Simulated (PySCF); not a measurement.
# C2H8GeO: core binding energies at several levels of theory

Aim: compute the core binding energies of C2H8GeO (`CC[O][GeH3]`) at several levels, and see how far they spread and what each costs.

Computed with PySCF 2.14.0, with density-fitted response routines of our own, on a single molecule in the gas phase. Atoms are numbered from 0 throughout.

**1. The starting structure**

12 atoms, charge 0, multiplicity 1; geometry from: GFN2-xTB. The atoms were then displaced at random by about 0.01 Å, so the start is not that level's minimum.

Bonds of the start (Å): C0–C1 1.50, C1–O2 1.40, O2–Ge3 1.78, C0–H4 1.11, C0–H5 1.07, C0–H6 1.11, C1–H7 1.08, C1–H8 1.08, Ge3–H9 1.48, Ge3–H10 1.51, Ge3–H11 1.48.

**2. Geometry optimisation at PBE0-D3(BJ)/def2-SVP**

What the job is given:

```
{"job": {"xc": "PBE0", "basis": "def2-SVP", "d3": "d3bj", "grid": 1, "shake": 0.01, "kind": "geom"}, "charge": 0, "multiplicity": 1}
C     -1.697880     0.687160     0.590760
C     -0.697530     0.025960    -0.306030
O      0.535260     0.031890     0.354290
Ge     2.086600    -0.623140    -0.233940
H     -2.691630     0.717060     0.087070
H     -1.801750     0.185690     1.528690
H     -1.397600     1.731750     0.791560
H     -0.989930    -0.994270    -0.521100
H     -0.613880     0.568350    -1.240990
H      2.450370     0.054960    -1.500800
H      1.900320    -2.104960    -0.475880
H      2.957340    -0.308750     0.917360
```

On the command line:

```
$ OMP_NUM_THREADS=1 python probes_run.py task.json out
```

This one command runs all jobs of the session in turn.

The program printed:

```text
step   0  E = -2232.42987005  max force = 0.027046
step   1  E = -2232.43569950  max force = 0.006629
step   2  E = -2232.43616173  max force = 0.001875
step   3  E = -2232.43618555  max force = 0.000740
step   4  E = -2232.43619855  max force = 0.000362
optimisation converged
```

It took 27 s on 1 thread of Arm Neoverse V1, shared host; peak memory 0.46 GiB.

Relaxation path:

```
step  energy from step 0 (eV)  largest force component (eV/Å)
   0                   0.0000                          1.3908
   1                  -0.1586                          0.3409
   2                  -0.1712                          0.0964
   3                  -0.1719                          0.0381
   4                  -0.1722                          0.0186
```

Distances of close pairs at the start and the end, largest changes first:

```
   bond  before (Å)  after (Å)  change (Å)
 Ge3–H9       1.482      1.543      +0.060
Ge3–H11       1.477      1.532      +0.055
  C0–H5       1.069      1.100      +0.031
Ge3–H10       1.513      1.544      +0.031
  C1–H7       1.083      1.110      +0.027
  C1–H8       1.084      1.110      +0.025
  C0–H4       1.115      1.101      -0.014
  C0–C1       1.497      1.511      +0.014
```

The final coordinates are the input of the step that follows.

```
                         at the end point                 value
rotational constants (GHz, main isotopes)  24.044, 1.777, 1.727
                        dipole moment (D)                  1.09
```

**3. X-ray photoelectron lines: SCAN, X2C**

What the job is given:

```
{"job": {"kind": "xps"}, "charge": 0, "multiplicity": 1}
C     -1.651619     0.426163     0.558346
C     -0.505519    -0.190629    -0.209390
O      0.665579    -0.094989     0.561880
Ge     2.190020    -0.786178    -0.049883
H     -2.592302     0.348753    -0.007797
H     -1.779178    -0.085168     1.523726
H     -1.450011     1.488692     0.760052
H     -0.740292    -1.249026    -0.446349
H     -0.381763     0.328480    -1.182247
H      2.571598    -0.087935    -1.371590
H      1.995959    -2.298617    -0.292284
H      3.215694    -0.513250     1.054967
```

Method: delta-SCF UKS SCAN, pcX-2 on the ionised atom, pcseg-1 elsewhere, spin-free X2C.

The program printed:

```text
ground state, core basis on atom 0 (C), 140 functions
  cycle   1  E = -2250.09706190  |g| = 6.88e-01
  cycle   2  E = -2249.65954127  |g| = 1.58e+00
  cycle   3  E = -2250.19192800  |g| = 1.66e-01
  cycle   4  E = -2250.19708526  |g| = 7.52e-02
  cycle   5  E = -2250.19834454  |g| = 1.20e-02
  cycle   6  E = -2250.19838039  |g| = 3.95e-03
  cycle   7  E = -2250.19838269  |g| = 9.83e-04
  cycle   8  E = -2250.19838335  |g| = 1.87e-04
  E(ground) = -2250.33566646 Eh
hole in C 1s of atom 0
  cycle   1  E = -2238.96495531  |g| = 1.50e+00
  cycle   2  E = -2238.45305732  |g| = 1.71e+00
  cycle   3  E = -2239.48365302  |g| = 3.12e-01
  cycle   4  E = -2239.50697845  |g| = 1.87e-01
  cycle   5  E = -2239.51958539  |g| = 5.31e-02
  cycle   6  E = -2239.52059325  |g| = 7.56e-03
  cycle   7  E = -2239.52061767  |g| = 4.03e-03
  cycle   8  E = -2239.52062997  |g| = 1.16e-03
  cycle   9  E = -2239.52063136  |g| = 7.79e-04
  cycle  10  E = -2239.52063259  |g| = 2.59e-04
  E(ion) = -2239.65766798 Eh   <S^2> = 0.7674   hole on atom = 1.000   binding energy = 290.563 eV
ground state, core basis on atom 1 (C), 140 functions
  cycle   1  E = -2250.20077824  |g| = 5.82e-02
  cycle   2  E = -2250.20074286  |g| = 2.14e-02
  cycle   3  E = -2250.20076964  |g| = 1.88e-02
  cycle   4  E = -2250.20085748  |g| = 1.86e-03
  cycle   5  E = -2250.20086062  |g| = 9.07e-04
  cycle   6  E = -2250.20085870  |g| = 4.87e-05
  E(ground) = -2250.33755486 Eh
hole in C 1s of atom 1
  cycle   1  E = -2238.90889783  |g| = 1.51e+00
  cycle   2  E = -2237.79304760  |g| = 2.10e+00
  cycle   3  E = -2239.41552544  |g| = 3.50e-01
  cycle   4  E = -2239.46417993  |g| = 9.01e-02
  cycle   5  E = -2239.46659440  |g| = 5.60e-02
  cycle   6  E = -2239.46763826  |g| = 1.96e-02
  cycle   7  E = -2239.46780440  |g| = 5.37e-03
  cycle   8  E = -2239.46782939  |g| = 2.04e-03
  cycle   9  E = -2239.46783558  |g| = 1.03e-03
  cycle  10  E = -2239.46783676  |g| = 3.14e-04
  E(ion) = -2239.60427986 Eh   <S^2> = 0.7730   hole on atom = 1.000   binding energy = 292.067 eV
ground state, core basis on atom 2 (O), 140 functions
  cycle   1  E = -2250.22926759  |g| = 1.01e-01
  cycle   2  E = -2250.22795620  |g| = 9.59e-02
  cycle   3  E = -2250.22889902  |g| = 6.55e-02
  cycle   4  E = -2250.22965990  |g| = 6.19e-03
  cycle   5  E = -2250.22967096  |g| = 9.46e-04
  cycle   6  E = -2250.22966910  |g| = 1.50e-04
  E(ground) = -2250.36540155 Eh
hole in O 1s of atom 2
  cycle   1  E = -2229.63798943  |g| = 2.23e+00
  cycle   2  E = -2229.02096326  |g| = 2.31e+00
  cycle   3  E = -2230.41524588  |g| = 4.39e-01
  cycle   4  E = -2230.47030161  |g| = 1.25e-01
  cycle   5  E = -2230.47711749  |g| = 4.36e-02
  cycle   6  E = -2230.47802198  |g| = 9.13e-03
  cycle   7  E = -2230.47805960  |g| = 2.01e-03
  cycle   8  E = -2230.47806263  |g| = 7.72e-04
  cycle   9  E = -2230.47806422  |g| = 2.94e-04
  E(ion) = -2230.61552476 Eh   <S^2> = 0.7633   hole on atom = 1.000   binding energy = 537.422 eV
```

Run time: 19 s. Hardware: 1 thread of Arm Neoverse V1, shared host; peak memory 0.46 GiB.

The holes in one table. −ε is the ground-state orbital energy:

```
     hole  stands for             environment  ΔSCF (eV)  −ε (eV)   ⟨S²⟩
C1s on C0          C0           methyl carbon     290.56    273.3  0.767
C1s on C1          C1     sp3 CH2 bonded to O     292.07    274.9  0.773
O1s on O2          O2  oxygen bonded to C, Ge     537.42    516.3  0.763
```

**4. X-ray photoelectron lines: B3LYP, X2C**

Settings changed since step 3:

```diff
@@ -1,2 +1,2 @@
-{"job": {"kind": "xps"}, "charge": 0, "multiplicity": 1}
+{"job": {"kind": "xps", "xc": "B3LYP"}, "charge": 0, "multiplicity": 1}
 C     -1.651619     0.426163     0.558346
```

Method: delta-SCF UKS B3LYP, pcX-2 on the ionised atom, pcseg-1 elsewhere, spin-free X2C.

The program printed:

```text
ground state, core basis on atom 0 (C), 140 functions
  cycle   1  E = -2250.26189001  |g| = 6.99e-01
  cycle   2  E = -2249.94336724  |g| = 1.42e+00
  cycle   3  E = -2250.35995445  |g| = 1.16e-01
  cycle   4  E = -2250.36233713  |g| = 5.59e-02
  cycle   5  E = -2250.36304376  |g| = 6.46e-03
  cycle   6  E = -2250.36305478  |g| = 1.86e-03
  cycle   7  E = -2250.36305345  |g| = 4.37e-04
  E(ground) = -2250.36628765 Eh
hole in C 1s of atom 0
  cycle   1  E = -2239.13352763  |g| = 1.51e+00
  cycle   2  E = -2238.73802333  |g| = 1.65e+00
  cycle   3  E = -2239.65607177  |g| = 2.53e-01
  cycle   4  E = -2239.67574634  |g| = 1.21e-01
  cycle   5  E = -2239.68102864  |g| = 2.90e-02
  cycle   6  E = -2239.68135733  |g| = 3.73e-03
  cycle   7  E = -2239.68136441  |g| = 1.50e-03
  cycle   8  E = -2239.68136667  |g| = 6.85e-04
  cycle   9  E = -2239.68136664  |g| = 3.15e-04
  E(ion) = -2239.68462961 Eh   <S^2> = 0.7596   hole on atom = 1.000   binding energy = 290.663 eV
ground state, core basis on atom 1 (C), 140 functions
  cycle   1  E = -2250.36463447  |g| = 4.36e-02
  cycle   2  E = -2250.36460641  |g| = 2.09e-02
  cycle   3  E = -2250.36465462  |g| = 1.45e-02
  cycle   4  E = -2250.36470216  |g| = 1.59e-03
  cycle   5  E = -2250.36470246  |g| = 4.19e-04
  E(ground) = -2250.36793062 Eh
hole in C 1s of atom 1
  cycle   1  E = -2239.07654572  |g| = 1.51e+00
  cycle   2  E = -2238.33518533  |g| = 1.92e+00
  cycle   3  E = -2239.59315453  |g| = 3.01e-01
  cycle   4  E = -2239.62216095  |g| = 1.36e-01
  cycle   5  E = -2239.62807361  |g| = 5.38e-02
  cycle   6  E = -2239.62922879  |g| = 6.00e-03
  cycle   7  E = -2239.62924867  |g| = 2.05e-03
  cycle   8  E = -2239.62925360  |g| = 1.04e-03
  cycle   9  E = -2239.62925349  |g| = 3.62e-04
  E(ion) = -2239.63254384 Eh   <S^2> = 0.7612   hole on atom = 1.000   binding energy = 292.125 eV
ground state, core basis on atom 2 (O), 140 functions
  cycle   1  E = -2250.39298989  |g| = 7.19e-02
  cycle   2  E = -2250.39249418  |g| = 6.48e-02
  cycle   3  E = -2250.39297989  |g| = 3.76e-02
  cycle   4  E = -2250.39321648  |g| = 3.62e-03
  cycle   5  E = -2250.39322124  |g| = 6.34e-04
  cycle   6  E = -2250.39322044  |g| = 7.77e-05
  E(ground) = -2250.39707246 Eh
hole in O 1s of atom 2
  cycle   1  E = -2229.81684012  |g| = 2.24e+00
  cycle   2  E = -2229.34230359  |g| = 2.26e+00
  cycle   3  E = -2230.61664237  |g| = 3.36e-01
  cycle   4  E = -2230.64851250  |g| = 8.07e-02
  cycle   5  E = -2230.65103506  |g| = 2.69e-02
  cycle   6  E = -2230.65138114  |g| = 3.57e-03
  cycle   7  E = -2230.65138833  |g| = 6.89e-04
  cycle   8  E = -2230.65138835  |g| = 2.39e-04
  E(ion) = -2230.65554829 Eh   <S^2> = 0.7576   hole on atom = 1.000   binding energy = 537.194 eV
```

Run time: 23 s. Hardware: 1 thread of Arm Neoverse V1, shared host; peak memory 0.55 GiB.

The holes in one table. −ε is the ground-state orbital energy:

```
     hole  stands for             environment  ΔSCF (eV)  −ε (eV)   ⟨S²⟩
C1s on C0          C0           methyl carbon     290.66    276.7  0.760
C1s on C1          C1     sp3 CH2 bonded to O     292.12    278.3  0.761
O1s on O2          O2  oxygen bonded to C, Ge     537.19    520.5  0.758
```

**5. Core holes by ΔSCF: PBE0, X2C**

Settings changed since step 4:

```diff
@@ -1,2 +1,2 @@
-{"job": {"kind": "xps", "xc": "B3LYP"}, "charge": 0, "multiplicity": 1}
+{"job": {"kind": "xps", "xc": "PBE0"}, "charge": 0, "multiplicity": 1}
 C     -1.651619     0.426163     0.558346
```

Method: delta-SCF UKS PBE0, pcX-2 on the ionised atom, pcseg-1 elsewhere, spin-free X2C.

The program printed:

```text
ground state, core basis on atom 0 (C), 140 functions
  cycle   1  E = -2249.77172554  |g| = 6.34e-01
  cycle   2  E = -2249.57653480  |g| = 1.17e+00
  cycle   3  E = -2249.85352132  |g| = 8.94e-02
  cycle   4  E = -2249.85493164  |g| = 4.02e-02
  cycle   5  E = -2249.85529988  |g| = 4.26e-03
  cycle   6  E = -2249.85530298  |g| = 1.16e-03
  cycle   7  E = -2249.85530445  |g| = 3.08e-04
  E(ground) = -2249.85788659 Eh
hole in C 1s of atom 0
  cycle   1  E = -2238.64841918  |g| = 1.51e+00
  cycle   2  E = -2238.37876152  |g| = 1.53e+00
  cycle   3  E = -2239.17254302  |g| = 2.39e-01
  cycle   4  E = -2239.19150246  |g| = 9.87e-02
  cycle   5  E = -2239.19501512  |g| = 2.54e-02
  cycle   6  E = -2239.19527749  |g| = 3.54e-03
  cycle   7  E = -2239.19528304  |g| = 1.60e-03
  cycle   8  E = -2239.19528641  |g| = 7.38e-04
  cycle   9  E = -2239.19528728  |g| = 2.92e-04
  E(ion) = -2239.19789864 Eh   <S^2> = 0.7626   hole on atom = 1.000   binding energy = 290.073 eV
ground state, core basis on atom 1 (C), 140 functions
  cycle   1  E = -2249.85748568  |g| = 5.90e-02
  cycle   2  E = -2249.85747848  |g| = 1.77e-02
  cycle   3  E = -2249.85749565  |g| = 1.55e-02
  cycle   4  E = -2249.85754845  |g| = 1.04e-03
  cycle   5  E = -2249.85754738  |g| = 3.30e-04
  E(ground) = -2249.86012291 Eh
hole in C 1s of atom 1
  cycle   1  E = -2238.59173439  |g| = 1.51e+00
  cycle   2  E = -2238.04093392  |g| = 1.77e+00
  cycle   3  E = -2239.10850200  |g| = 2.95e-01
  cycle   4  E = -2239.13582517  |g| = 1.35e-01
  cycle   5  E = -2239.14216568  |g| = 4.23e-02
  cycle   6  E = -2239.14289906  |g| = 5.33e-03
  cycle   7  E = -2239.14291819  |g| = 2.13e-03
  cycle   8  E = -2239.14292168  |g| = 1.08e-03
  cycle   9  E = -2239.14292380  |g| = 3.49e-04
  E(ion) = -2239.14555737 Eh   <S^2> = 0.7649   hole on atom = 1.000   binding energy = 291.558 eV
ground state, core basis on atom 2 (O), 140 functions
  cycle   1  E = -2249.88604237  |g| = 9.42e-02
  cycle   2  E = -2249.88568459  |g| = 5.86e-02
  cycle   3  E = -2249.88586132  |g| = 5.00e-02
  cycle   4  E = -2249.88628423  |g| = 4.21e-03
  cycle   5  E = -2249.88628626  |g| = 6.03e-04
  cycle   6  E = -2249.88628751  |g| = 7.07e-05
  E(ground) = -2249.88941282 Eh
hole in O 1s of atom 2
  cycle   1  E = -2229.32418234  |g| = 2.24e+00
  cycle   2  E = -2228.98111621  |g| = 2.15e+00
  cycle   3  E = -2230.13145646  |g| = 3.14e-01
  cycle   4  E = -2230.15977048  |g| = 6.96e-02
  cycle   5  E = -2230.16162067  |g| = 2.17e-02
  cycle   6  E = -2230.16184571  |g| = 3.08e-03
  cycle   7  E = -2230.16185090  |g| = 7.76e-04
  cycle   8  E = -2230.16185264  |g| = 2.57e-04
  E(ion) = -2230.16526075 Eh   <S^2> = 0.7590   hole on atom = 1.000   binding energy = 536.722 eV
```

It took 22 s on 1 thread of Arm Neoverse V1, shared host; peak memory 0.55 GiB.

Binding energies by hole, beside the orbital energy of the ground state; the difference holds orbital relaxation and, for a density functional, its self-interaction error:

```
     hole  stands for             environment  ΔSCF (eV)  −ε (eV)   ⟨S²⟩
C1s on C0          C0           methyl carbon     290.07    278.0  0.763
C1s on C1          C1     sp3 CH2 bonded to O     291.56    279.6  0.765
O1s on O2          O2  oxygen bonded to C, Ge     536.72    522.7  0.759
```

**6. X-ray photoelectron lines: PBE, X2C**

Settings changed since step 5:

```diff
@@ -1,2 +1,2 @@
-{"job": {"kind": "xps", "xc": "PBE0"}, "charge": 0, "multiplicity": 1}
+{"job": {"kind": "xps", "xc": "PBE"}, "charge": 0, "multiplicity": 1}
 C     -1.651619     0.426163     0.558346
```

With the program's defaults for keys left out, this is: delta-SCF UKS PBE, pcX-2 on the ionised atom, pcseg-1 elsewhere, spin-free X2C.

The program printed:

```text
ground state, core basis on atom 0 (C), 140 functions
  cycle   1  E = -2249.66960637  |g| = 7.61e-01
  cycle   2  E = -2248.81292226  |g| = 2.10e+00
  cycle   3  E = -2249.78356293  |g| = 2.16e-01
  cycle   4  E = -2249.79178149  |g| = 1.25e-01
  cycle   5  E = -2249.79513355  |g| = 1.91e-02
  cycle   6  E = -2249.79523477  |g| = 6.22e-03
  cycle   7  E = -2249.79524138  |g| = 1.42e-03
  cycle   8  E = -2249.79524039  |g| = 2.95e-04
  E(ground) = -2249.79885619 Eh
hole in C 1s of atom 0
  cycle   1  E = -2238.59906553  |g| = 1.52e+00
  cycle   2  E = -2237.78650525  |g| = 1.94e+00
  cycle   3  E = -2239.09880095  |g| = 3.48e-01
  cycle   4  E = -2239.11683321  |g| = 2.83e-01
  cycle   5  E = -2239.14656152  |g| = 5.40e-02
  cycle   6  E = -2239.14772380  |g| = 8.62e-03
  cycle   7  E = -2239.14776385  |g| = 3.02e-03
  cycle   8  E = -2239.14776664  |g| = 1.06e-03
  cycle   9  E = -2239.14776533  |g| = 2.54e-04
  E(ion) = -2239.15141724 Eh   <S^2> = 0.7603   hole on atom = 1.000   binding energy = 289.732 eV
ground state, core basis on atom 1 (C), 140 functions
  cycle   1  E = -2249.79695257  |g| = 7.32e-02
  cycle   2  E = -2249.79685748  |g| = 2.73e-02
  cycle   3  E = -2249.79680078  |g| = 3.16e-02
  cycle   4  E = -2249.79702239  |g| = 2.17e-03
  cycle   5  E = -2249.79702197  |g| = 1.03e-03
  cycle   6  E = -2249.79702398  |g| = 1.50e-04
  E(ground) = -2249.80062702 Eh
hole in C 1s of atom 1
  cycle   1  E = -2238.54459243  |g| = 1.52e+00
  cycle   2  E = -2236.70835584  |g| = 2.47e+00
  cycle   3  E = -2239.00659612  |g| = 4.35e-01
  cycle   4  E = -2239.03830720  |g| = 3.90e-01
  cycle   5  E = -2239.09145845  |g| = 1.21e-01
  cycle   6  E = -2239.09718742  |g| = 1.62e-02
  cycle   7  E = -2239.09732849  |g| = 4.00e-03
  cycle   8  E = -2239.09733681  |g| = 1.36e-03
  cycle   9  E = -2239.09733791  |g| = 4.36e-04
  E(ion) = -2239.10101974 Eh   <S^2> = 0.7619   hole on atom = 1.000   binding energy = 291.151 eV
ground state, core basis on atom 2 (O), 140 functions
  cycle   1  E = -2249.82469583  |g| = 1.17e-01
  cycle   2  E = -2249.82321838  |g| = 1.01e-01
  cycle   3  E = -2249.82342700  |g| = 9.53e-02
  cycle   4  E = -2249.82500992  |g| = 8.53e-03
  cycle   5  E = -2249.82502839  |g| = 1.52e-03
  cycle   6  E = -2249.82502762  |g| = 2.47e-04
  E(ground) = -2249.82935195 Eh
hole in O 1s of atom 2
  cycle   1  E = -2229.26968377  |g| = 2.26e+00
  cycle   2  E = -2228.27381356  |g| = 2.58e+00
  cycle   3  E = -2230.02423201  |g| = 4.82e-01
  cycle   4  E = -2230.08862728  |g| = 2.00e-01
  cycle   5  E = -2230.10661055  |g| = 6.74e-02
  cycle   6  E = -2230.10857418  |g| = 8.66e-03
  cycle   7  E = -2230.10861224  |g| = 1.56e-03
  cycle   8  E = -2230.10861119  |g| = 3.33e-04
  E(ion) = -2230.11330220 Eh   <S^2> = 0.7572   hole on atom = 1.000   binding energy = 536.501 eV
```

Wall time 12 s (1 thread of Arm Neoverse V1, shared host); peak memory 0.46 GiB.

Binding energies by hole, beside the orbital energy of the ground state; the difference holds orbital relaxation and, for a density functional, its self-interaction error:

```
     hole  stands for             environment  ΔSCF (eV)  −ε (eV)   ⟨S²⟩
C1s on C0          C0           methyl carbon     289.73    268.8  0.760
C1s on C1          C1     sp3 CH2 bonded to O     291.15    270.3  0.762
O1s on O2          O2  oxygen bonded to C, Ge     536.50    510.3  0.757
```

**7. Core holes by ΔSCF: HF, X2C**

Settings changed since step 6:

```diff
@@ -1,2 +1,2 @@
-{"job": {"kind": "xps", "xc": "PBE"}, "charge": 0, "multiplicity": 1}
+{"job": {"kind": "xps", "xc": "HF"}, "charge": 0, "multiplicity": 1}
 C     -1.651619     0.426163     0.558346
```

Method: delta-SCF UKS HF, pcX-2 on the ionised atom, pcseg-1 elsewhere, spin-free X2C.

The program printed:

```text
ground state, core basis on atom 0 (C), 140 functions
  cycle   1  E = -2247.55118014  |g| = 5.48e-01
  cycle   2  E = -2247.60674162  |g| = 3.39e-01
  cycle   3  E = -2247.62838676  |g| = 6.27e-02
  cycle   4  E = -2247.62949908  |g| = 1.24e-02
  cycle   5  E = -2247.62954793  |g| = 2.73e-03
  cycle   6  E = -2247.62955053  |g| = 6.70e-04
  cycle   7  E = -2247.62955077  |g| = 1.83e-04
  E(ground) = -2247.62955077 Eh
hole in C 1s of atom 0
  cycle   1  E = -2236.41231068  |g| = 1.49e+00
  cycle   2  E = -2236.78077817  |g| = 7.31e-01
  cycle   3  E = -2236.95338532  |g| = 9.83e-02
  cycle   4  E = -2236.95739782  |g| = 2.29e-02
  cycle   5  E = -2236.95790702  |g| = 1.59e-02
  cycle   6  E = -2236.95828377  |g| = 8.55e-03
  cycle   7  E = -2236.95846478  |g| = 2.41e-03
  cycle   8  E = -2236.95847726  |g| = 7.59e-04
  cycle   9  E = -2236.95847809  |g| = 2.61e-04
  E(ion) = -2236.95847809 Eh   <S^2> = 0.7851   hole on atom = 1.000   binding energy = 290.375 eV
ground state, core basis on atom 1 (C), 140 functions
  cycle   1  E = -2247.63264358  |g| = 2.78e-02
  cycle   2  E = -2247.63273166  |g| = 4.82e-03
  cycle   3  E = -2247.63273706  |g| = 1.84e-03
  cycle   4  E = -2247.63273795  |g| = 3.46e-04
  E(ground) = -2247.63273795 Eh
hole in C 1s of atom 1
  cycle   1  E = -2236.35092885  |g| = 1.49e+00
  cycle   2  E = -2236.68639251  |g| = 8.07e-01
  cycle   3  E = -2236.89479308  |g| = 1.29e-01
  cycle   4  E = -2236.90130736  |g| = 3.90e-02
  cycle   5  E = -2236.90217595  |g| = 1.92e-02
  cycle   6  E = -2236.90275077  |g| = 1.18e-02
  cycle   7  E = -2236.90315185  |g| = 4.45e-03
  cycle   8  E = -2236.90320916  |g| = 1.41e-03
  cycle   9  E = -2236.90321319  |g| = 6.75e-04
  cycle  10  E = -2236.90321408  |g| = 3.35e-04
  E(ion) = -2236.90321408 Eh   <S^2> = 0.7967   hole on atom = 1.000   binding energy = 291.965 eV
ground state, core basis on atom 2 (O), 140 functions
  cycle   1  E = -2247.66461764  |g| = 3.98e-02
  cycle   2  E = -2247.66477171  |g| = 1.12e-02
  cycle   3  E = -2247.66479007  |g| = 6.06e-03
  cycle   4  E = -2247.66479618  |g| = 6.92e-04
  cycle   5  E = -2247.66479639  |g| = 2.99e-04
  E(ground) = -2247.66479639 Eh
hole in O 1s of atom 2
  cycle   1  E = -2227.11222166  |g| = 2.21e+00
  cycle   2  E = -2227.62052063  |g| = 1.22e+00
  cycle   3  E = -2227.94202408  |g| = 1.08e-01
  cycle   4  E = -2227.94544577  |g| = 2.15e-02
  cycle   5  E = -2227.94582985  |g| = 1.14e-02
  cycle   6  E = -2227.94597257  |g| = 4.31e-03
  cycle   7  E = -2227.94599798  |g| = 1.17e-03
  cycle   8  E = -2227.94599966  |g| = 3.63e-04
  E(ion) = -2227.94599966 Eh   <S^2> = 0.7703   hole on atom = 1.000   binding energy = 536.576 eV
```

It took 13 s on 1 thread of Arm Neoverse V1, shared host; peak memory 0.59 GiB.

Binding energies by hole, beside the orbital energy of the ground state; the difference holds orbital relaxation and, for a density functional, its self-interaction error:

```
     hole  stands for             environment  ΔSCF (eV)  −ε (eV)   ⟨S²⟩
C1s on C0          C0           methyl carbon     290.37    305.2  0.785
C1s on C1          C1     sp3 CH2 bonded to O     291.97    307.0  0.797
O1s on O2          O2  oxygen bonded to C, Ge     536.58    559.3  0.770
```

(Continued in part 2 of 2.)
